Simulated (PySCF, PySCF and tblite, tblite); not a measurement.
# C8H12O3: conformers and averaged spectra, part 3 of 3

PySCF and tblite. Atoms count from 0.

## Step 11: Shieldings, conformer 1: PBE0/cc-pVDZ

What the job is given:

```
{"job": {"xc": "PBE0", "basis": "cc-pVDZ", "kind": "nmr", "pop": false}, "charge": 0, "multiplicity": 1}
C      3.822195    -0.244361    -0.060027
C      2.514777     0.338529     0.396596
O      2.358390     1.441035     0.849349
O      1.518564    -0.548500     0.247543
C      0.205714    -0.053013     0.474860
C     -0.751371    -1.228754     0.668848
C     -2.178896    -0.721545     0.841390
C     -2.604861     0.103859    -0.367907
C     -1.658157     1.290254    -0.577118
C     -0.241783     0.793932    -0.715447
O      0.466227     1.002467    -1.662513
H      4.645313     0.264898     0.431680
H      3.848032    -1.311604     0.137605
H      3.900531    -0.087223    -1.134301
H      0.216524     0.592226     1.365401
H     -0.681385    -1.875872    -0.207459
H     -0.435671    -1.805828     1.539436
H     -2.242820    -0.110052     1.744239
H     -2.851925    -1.571660     0.963444
H     -2.593607    -0.524620    -1.260827
H     -3.622484     0.473614    -0.231236
H     -1.929720     1.852558    -1.471161
H     -1.708339     1.956644     0.286607
```

Output:

```text
coarse grid: 19392 points
cycle   1  E = -536.9193158989  dE =  1.927e+00  |g| = 1.147e+00  |ddm| = 8.850e+00
cycle   2  E = -536.2407592793  dE =  6.786e-01  |g| = 2.196e+00  |ddm| = 4.155e+00
cycle   3  E = -537.1661212842  dE = -9.254e-01  |g| = 2.941e-01  |ddm| = 2.814e+00
cycle   4  E = -537.1831565378  dE = -1.704e-02  |g| = 1.014e-01  |ddm| = 4.965e-01
cycle   5  E = -537.1848931728  dE = -1.737e-03  |g| = 3.094e-02  |ddm| = 1.364e-01
cycle   6  E = -537.1850911247  dE = -1.980e-04  |g| = 8.772e-03  |ddm| = 5.120e-02
cycle   7  E = -537.1851032959  dE = -1.217e-05  |g| = 4.352e-03  |ddm| = 1.352e-02
cycle   8  E = -537.1851068382  dE = -3.542e-06  |g| = 9.828e-04  |ddm| = 5.701e-03
final grid: 187752 points
cycle   9  E = -537.1986726082  dE = -3.383e-05  |g| = 1.594e-02  |ddm| = 8.620e-02
cycle  10  E = -537.1985713919  dE =  1.012e-04  |g| = 2.767e-02  |ddm| = 5.525e-02
cycle  11  E = -537.1987244610  dE = -1.531e-04  |g| = 3.515e-03  |ddm| = 3.458e-02
cycle  12  E = -537.1987268902  dE = -2.429e-06  |g| = 5.526e-04  |ddm| = 4.922e-03
cycle  13  E = -537.1987269460  dE = -5.573e-08  |g| = 1.537e-04  |ddm| = 9.082e-04
cycle  14  E = -537.1987269505  dE = -4.481e-09  |g| = 4.994e-05  |ddm| = 2.695e-04
cycle  15  E = -537.1987269509  dE = -4.825e-10  |g| = 1.987e-05  |ddm| = 8.093e-05
converged SCF energy = -537.1987269509

GIAO shielding tensors (ppm)
atom      isotropic    diamagn.    paramagn.     s11        s22        s33       span
  0 C      177.793     249.183     -71.390    156.852    171.647    204.880     48.028
  1 C       32.449     253.349    -220.900    -62.246     67.408     92.187    154.433
  2 O      -68.135     405.221    -473.357   -335.563   -183.376    314.533    650.095
  3 O      137.813     398.662    -260.848    -18.055    198.008    233.486    251.541
  4 C      119.985     257.197    -137.212     97.110    109.382    153.463     56.353
  5 C      162.957     248.186     -85.229    143.185    165.004    180.683     37.499
  6 C      171.256     247.424     -76.168    167.501    169.229    177.038      9.537
  7 C      167.692     246.775     -79.083    156.244    166.009    180.822     24.578
  8 C      156.939     253.041     -96.103    140.465    154.000    176.350     35.885
  9 C       -2.971     254.774    -257.745    -80.610    -43.663    115.360    195.970
 10 O     -260.339     403.947    -664.286   -809.336   -340.501    368.821   1178.157
 11 H       30.038      25.013       5.025     26.158     28.281     35.676      9.518
 12 H       29.835      29.970      -0.134     25.577     29.977     33.952      8.374
 13 H       29.401      29.455      -0.054     25.963     28.226     34.015      8.052
 14 H       26.559      37.897     -11.338     21.917     26.964     30.798      8.881
 15 H       30.093      34.135      -4.042     26.107     29.586     34.587      8.480
 16 H       29.508      31.991      -2.483     24.526     28.848     35.150     10.624
 17 H       30.062      31.967      -1.905     26.383     28.611     35.191      8.808
 18 H       29.815      28.344       1.471     25.150     27.912     36.381     11.231
 19 H       30.286      31.515      -1.229     26.543     28.569     35.744      9.201
 20 H       29.698      27.398       2.300     24.766     27.906     36.421     11.655
 21 H       29.454      30.273      -0.818     25.408     28.145     34.810      9.401
 22 H       29.519      33.002      -3.483     26.659     28.202     33.696      7.037
```

Wall time 2.2 min (1 thread of Intel Xeon at 2.50GHz, shared host); peak memory 1.1 GiB.

In short: HOMO -6.98 eV, LUMO -0.34 eV; dipole 3.35 D.

## Step 12: Shieldings, conformer 2: PBE0/cc-pVDZ

What the job is given:

```
{"job": {"xc": "PBE0", "basis": "cc-pVDZ", "kind": "nmr", "pop": false}, "charge": 0, "multiplicity": 1}
C      3.038753    -0.216540     1.510835
C      2.308494     0.317653     0.306659
O      2.707060     1.182706    -0.424065
O      1.132442    -0.307220     0.158298
C      0.324537     0.077563    -0.959798
C     -0.542615     1.296129    -0.616226
C     -1.477519     0.970329     0.544943
C     -2.361034    -0.224920     0.205344
C     -1.501842    -1.448864    -0.141061
C     -0.602705    -1.089615    -1.289215
O     -0.637330    -1.598099    -2.377441
H      3.025511    -1.302811     1.497881
H      4.059921     0.151199     1.509330
H      2.533627     0.121735     2.413119
H      0.979471     0.301898    -1.810601
H      0.110570     2.133802    -0.364854
H     -1.118938     1.565154    -1.503347
H     -2.098192     1.840111     0.766948
H     -0.884104     0.743026     1.433064
H     -3.008602    -0.466868     1.049858
H     -2.997453     0.018397    -0.648394
H     -0.879187    -1.707686     0.717026
H     -2.126691    -2.300610    -0.411029
```

Output:

```text
coarse grid: 19392 points
cycle   1  E = -536.9151603843  dE =  1.918e+00  |g| = 1.147e+00  |ddm| = 8.843e+00
cycle   2  E = -536.2120650337  dE =  7.031e-01  |g| = 2.225e+00  |ddm| = 4.135e+00
cycle   3  E = -537.1567929345  dE = -9.447e-01  |g| = 3.354e-01  |ddm| = 2.816e+00
cycle   4  E = -537.1786916158  dE = -2.190e-02  |g| = 1.092e-01  |ddm| = 5.290e-01
cycle   5  E = -537.1806806136  dE = -1.989e-03  |g| = 3.436e-02  |ddm| = 1.432e-01
cycle   6  E = -537.1809231846  dE = -2.426e-04  |g| = 1.002e-02  |ddm| = 5.641e-02
cycle   7  E = -537.1809395829  dE = -1.640e-05  |g| = 4.554e-03  |ddm| = 1.494e-02
cycle   8  E = -537.1809434448  dE = -3.862e-06  |g| = 9.787e-04  |ddm| = 5.976e-03
final grid: 187752 points
cycle   9  E = -537.1944848714  dE = -2.791e-05  |g| = 1.591e-02  |ddm| = 8.438e-02
cycle  10  E = -537.1943795675  dE =  1.053e-04  |g| = 2.800e-02  |ddm| = 5.544e-02
cycle  11  E = -537.1945363710  dE = -1.568e-04  |g| = 3.855e-03  |ddm| = 3.495e-02
cycle  12  E = -537.1945392615  dE = -2.890e-06  |g| = 5.318e-04  |ddm| = 5.063e-03
cycle  13  E = -537.1945393113  dE = -4.977e-08  |g| = 1.809e-04  |ddm| = 9.022e-04
cycle  14  E = -537.1945393171  dE = -5.801e-09  |g| = 7.343e-05  |ddm| = 2.976e-04
cycle  15  E = -537.1945393180  dE = -8.968e-10  |g| = 3.100e-05  |ddm| = 1.096e-04
converged SCF energy = -537.1945393180

GIAO shielding tensors (ppm)
atom      isotropic    diamagn.    paramagn.     s11        s22        s33       span
  0 C      177.245     248.595     -71.351    154.958    171.232    205.544     50.586
  1 C       33.739     253.496    -219.757    -61.685     71.717     91.184    152.869
  2 O      -77.915     403.475    -481.390   -356.346   -182.002    304.603    660.950
  3 O      146.114     397.336    -251.222    -16.785    204.752    250.375    267.161
  4 C      120.871     252.436    -131.565    102.793    121.880    137.940     35.147
  5 C      161.812     250.107     -88.294    151.576    161.860    172.002     20.426
  6 C      174.772     247.485     -72.712    167.557    173.335    183.425     15.868
  7 C      166.494     246.283     -79.789    153.778    166.579    179.124     25.346
  8 C      157.598     251.856     -94.258    141.615    155.722    175.457     33.841
  9 C       -6.318     252.109    -258.427    -86.056    -50.785    117.887    203.943
 10 O     -284.136     397.703    -681.839   -847.829   -341.408    336.829   1184.658
 11 H       29.717      30.003      -0.286     25.651     29.650     33.850      8.199
 12 H       30.002      25.261       4.741     25.895     28.264     35.848      9.953
 13 H       29.631      30.872      -1.241     25.975     29.291     33.629      7.654
 14 H       26.678      35.627      -8.949     22.994     26.987     30.052      7.058
 15 H       29.217      33.815      -4.598     24.441     28.789     34.419      9.978
 16 H       30.302      32.589      -2.287     26.451     28.610     35.845      9.394
 17 H       30.215      29.760       0.455     25.548     28.180     36.916     11.368
 18 H       29.897      34.862      -4.966     26.079     29.470     34.141      8.062
 19 H       29.640      28.808       0.832     24.872     27.704     36.343     11.471
 20 H       30.193      29.993       0.200     26.126     28.562     35.890      9.763
 21 H       28.839      34.235      -5.396     24.692     29.758     32.068      7.376
 22 H       29.574      29.191       0.383     25.914     27.670     35.139      9.225
```

Wall time 2.1 min (1 thread of Intel Xeon at 2.50GHz, shared host); peak memory 1.1 GiB.

This run: HOMO -6.98 eV, LUMO -0.49 eV; dipole 3.58 D.

## Step 13: Shieldings, conformer 3: PBE0/cc-pVDZ

What the job is given:

```
{"job": {"xc": "PBE0", "basis": "cc-pVDZ", "kind": "nmr", "pop": false}, "charge": 0, "multiplicity": 1}
C      3.820971    -0.158156     0.274159
C      2.465079    -0.535060    -0.252743
O      2.209413    -1.524834    -0.884634
O      1.555573     0.399938     0.063556
C      0.199402     0.081697    -0.219375
C     -0.612722     1.365017    -0.374212
C     -2.065641     1.059830    -0.770016
C     -2.466185    -0.382703    -0.442845
C     -1.885944    -0.830862     0.891822
C     -0.379525    -0.754826     0.918275
O      0.306931    -1.260716     1.764870
H      3.939246     0.921054     0.271311
H      3.891265    -0.513607     1.300653
H      4.593672    -0.637979    -0.318651
H      0.167695    -0.522765    -1.137967
H     -0.574105     1.897005     0.577780
H     -0.132802     1.998771    -1.120387
H     -2.205086     1.227955    -1.838584
H     -2.727210     1.749627    -0.244309
H     -3.554215    -0.460557    -0.415809
H     -2.112196    -1.053582    -1.227469
H     -2.249618    -0.187761     1.698969
H     -2.188751    -1.850501     1.137422
```

Output:

```text
coarse grid: 19392 points
cycle   1  E = -536.9114192530  dE =  1.930e+00  |g| = 1.151e+00  |ddm| = 8.874e+00
cycle   2  E = -536.2097096777  dE =  7.017e-01  |g| = 2.223e+00  |ddm| = 4.206e+00
cycle   3  E = -537.1594103013  dE = -9.497e-01  |g| = 3.021e-01  |ddm| = 2.858e+00
cycle   4  E = -537.1774216176  dE = -1.801e-02  |g| = 1.025e-01  |ddm| = 5.052e-01
cycle   5  E = -537.1791826899  dE = -1.761e-03  |g| = 3.191e-02  |ddm| = 1.383e-01
cycle   6  E = -537.1793931432  dE = -2.105e-04  |g| = 8.968e-03  |ddm| = 5.247e-02
cycle   7  E = -537.1794058418  dE = -1.270e-05  |g| = 4.469e-03  |ddm| = 1.386e-02
cycle   8  E = -537.1794095989  dE = -3.757e-06  |g| = 9.823e-04  |ddm| = 5.868e-03
final grid: 187752 points
cycle   9  E = -537.1917220032  dE = -3.102e-05  |g| = 1.552e-02  |ddm| = 8.019e-02
cycle  10  E = -537.1916249488  dE =  9.705e-05  |g| = 2.702e-02  |ddm| = 5.334e-02
cycle  11  E = -537.1917708511  dE = -1.459e-04  |g| = 3.465e-03  |ddm| = 3.381e-02
cycle  12  E = -537.1917732077  dE = -2.357e-06  |g| = 5.059e-04  |ddm| = 4.777e-03
cycle  13  E = -537.1917732533  dE = -4.553e-08  |g| = 1.524e-04  |ddm| = 8.460e-04
cycle  14  E = -537.1917732579  dE = -4.570e-09  |g| = 4.421e-05  |ddm| = 2.568e-04
cycle  15  E = -537.1917732583  dE = -4.043e-10  |g| = 1.469e-05  |ddm| = 7.329e-05
converged SCF energy = -537.1917732583

GIAO shielding tensors (ppm)
atom      isotropic    diamagn.    paramagn.     s11        s22        s33       span
  0 C      177.804     249.232     -71.429    156.722    171.841    204.847     48.126
  1 C       32.325     253.481    -221.155    -62.127     67.510     91.594    153.721
  2 O      -62.796     405.385    -468.181   -328.756   -177.461    317.830    646.586
  3 O      143.727     398.499    -254.772    -10.542    210.065    231.660    242.202
  4 C      124.119     257.461    -133.342     97.364    115.257    159.737     62.373
  5 C      173.530     248.781     -75.250    152.617    179.328    188.646     36.028
  6 C      177.238     246.223     -68.985    166.503    180.833    184.379     17.876
  7 C      177.396     248.234     -70.838    169.216    178.448    184.523     15.307
  8 C      160.848     253.940     -93.092    148.667    156.679    177.196     28.528
  9 C       -5.085     254.053    -259.138    -81.523    -44.247    110.516    192.039
 10 O     -265.455     403.117    -668.572   -827.864   -353.789    385.289   1213.152
 11 H       29.848      30.117      -0.269     25.536     30.055     33.954      8.418
 12 H       29.391      28.917       0.475     25.981     28.145     34.048      8.068
 13 H       30.011      25.254       4.758     26.129     28.245     35.659      9.531
 14 H       26.043      38.428     -12.385     20.514     26.210     31.405     10.891
 15 H       30.034      33.993      -3.959     25.408     29.506     35.189      9.781
 16 H       29.763      32.518      -2.755     24.565     29.500     35.223     10.658
 17 H       29.758      29.881      -0.123     24.878     28.401     35.994     11.116
 18 H       30.008      29.417       0.591     25.048     28.535     36.440     11.392
 19 H       30.018      27.556       2.462     25.099     28.052     36.902     11.803
 20 H       29.870      33.146      -3.276     26.601     27.734     35.274      8.673
 21 H       29.569      31.436      -1.867     26.487     27.926     34.293      7.805
 22 H       29.392      29.884      -0.492     24.923     28.384     34.869      9.946
```

Run time: 2 min. Hardware: 1 thread of Intel Xeon at 2.50GHz, shared host; peak memory 1.1 GiB.

This run: HOMO -6.98 eV, LUMO -0.32 eV; dipole 3.37 D.

## Step 14: Averages: properties at PBE0/cc-pVDZ

What the job is given:

```
{"job": {"study": "conf", "smiles": "CC(=O)O[C@@H]1CCCCC1=O", "search": {"seed": 9632, "n_embed": 150, "ff_keep": 22, "window": 3.0, "nmax": 7, "temps": [200, 250, 298.15, 350, 400], "t_ref": 298.15, "order": 0.002}, "level": {"nmr": {"xc": "PBE0", "basis": "cc-pVDZ"}, "change": "PBE0/cc-pVDZ", "top": 4}, "kind": "conf"}, "charge": 0, "multiplicity": 1}
C      3.822195    -0.244361    -0.060027
C      2.514777     0.338529     0.396596
O      2.358390     1.441035     0.849349
O      1.518564    -0.548500     0.247543
C      0.205714    -0.053013     0.474860
C     -0.751371    -1.228754     0.668848
C     -2.178896    -0.721545     0.841390
C     -2.604861     0.103859    -0.367907
C     -1.658157     1.290254    -0.577118
C     -0.241783     0.793932    -0.715447
O      0.466227     1.002467    -1.662513
H      4.645313     0.264898     0.431680
H      3.848032    -1.311604     0.137605
H      3.900531    -0.087223    -1.134301
H      0.216524     0.592226     1.365401
H     -0.681385    -1.875872    -0.207459
H     -0.435671    -1.805828     1.539436
H     -2.242820    -0.110052     1.744239
H     -2.851925    -1.571660     0.963444
H     -2.593607    -0.524620    -1.260827
H     -3.622484     0.473614    -0.231236
H     -1.929720     1.852558    -1.471161
H     -1.708339     1.956644     0.286607
```

Output:

```text
conformer  sym    E(xTB)   E(DFT)   G(298.15 K)  weight  dipole/D
    1     C1      0.000    0.000    0.000   0.9715    3.350
    2     C1      0.965    2.413    2.118   0.0272    3.583
    3     C1      3.203    4.403    3.925   0.0013    3.369

mean shielding (ppm) by class
class atoms           200 K      250 K   298.15 K      350 K      400 K
  0 C  0            177.791    177.786    177.778    177.766    177.753
  1 C  1             32.454     32.465     32.484     32.512     32.542
  2 O  2            -68.171    -68.256    -68.395    -68.592    -68.808
  3 O  3            137.844    137.919    138.047    138.238    138.461
  4 C  4            119.989    119.998    120.015    120.043     120.08
  5 C  5            162.953    162.946     162.94    162.939    162.952
  6 C  6            171.269    171.302    171.359    171.448    171.556
  7 C  7            167.688     167.68    167.672    167.668    167.676
  8 C  8            156.941    156.948    156.961    156.985    157.015
  9 C  9             -2.983     -3.013     -3.064     -3.141      -3.23
 10 O  10          -260.428    -260.64   -260.993   -261.515   -262.108
 11 H  11,12,13      29.758     29.759     29.759      29.76      29.76
 12 H  14             26.56     26.561     26.562     26.563     26.564
 13 H  15             30.09     30.082     30.069      30.05     30.029
 14 H  16            29.511     29.518      29.53     29.548     29.568
 15 H  17            30.062     30.064     30.065     30.068     30.071
 16 H  18            29.815     29.816     29.817     29.819     29.822
 17 H  19            30.283     30.277     30.268     30.253     30.237
 18 H  20            29.699     29.704     29.711     29.722     29.735
 19 H  21            29.452     29.447     29.438     29.425     29.411
 20 H  22            29.519      29.52      29.52     29.521     29.522
```

Run time: 6.3 min. Hardware: 1 thread of Intel Xeon at 2.50GHz, shared host. This counts the runs that the step sums up.

Against the first level, at 298 K (shifts, ppm; largest changes first):

```tsv
atoms	mPW1PW91/6-31G*	PBE0/cc-pVDZ	change
O10	574.5	606.0	+31.5
O2	383.5	413.4	+29.9
O3	183.4	207.0	+23.6
C9	195.1	202.2	+7.1
C1	161.0	166.6	+5.6
C4	76.1	79.1	+3.0
C5	33.4	36.2	+2.7
C8	39.5	42.2	+2.6
C7	28.8	31.4	+2.6
C6	25.2	27.8	+2.6
```

Weights: from PBE0/def2-SVP energies 1: 98 %, 2: 2 %, 3: 0 %; from PBE0/cc-pVDZ energies 1: 97 %, 2: 3 %, 3: 0 % (with a dispersion term where the level has one and the same thermal terms, so they don't follow from the SCF energies alone). Times: 10 min and 6.3 min.

## Step 15: Results

What follows sums up all 3 parts.

| quantity | value |
| --- | --- |
| conformers | 3; the first in weight is no. 1 (C1), 98 % at 298 K |
| root-mean-square dipole | 3.45 D |
| averaged ¹³C shifts (mPW1PW91/6-31G*) | 195.1, 161.0, 76.1, 39.5, 33.4, 28.8, 25.2, 21.3 ppm |
| averaged ¹H shifts (mPW1PW91/6-31G*) | 5.36, 2.39, 2.37, 2.26, 2.09, 2.03, 1.99, 1.90, 1.89, 1.73 ppm |

At 298 K conformer 1 holds 98 % of the ensemble (100 % at 200 K, 94 % at 400 K). Conformer 2 (2 % of the weight) has an imaginary mode: no true minimum, yet counted in the averages. Going from mPW1PW91/6-31G* to PBE0/cc-pVDZ moves O10 most, by 31.5 ppm; the energies behind both averages, dispersion terms included where typed, rank the same conformer first.
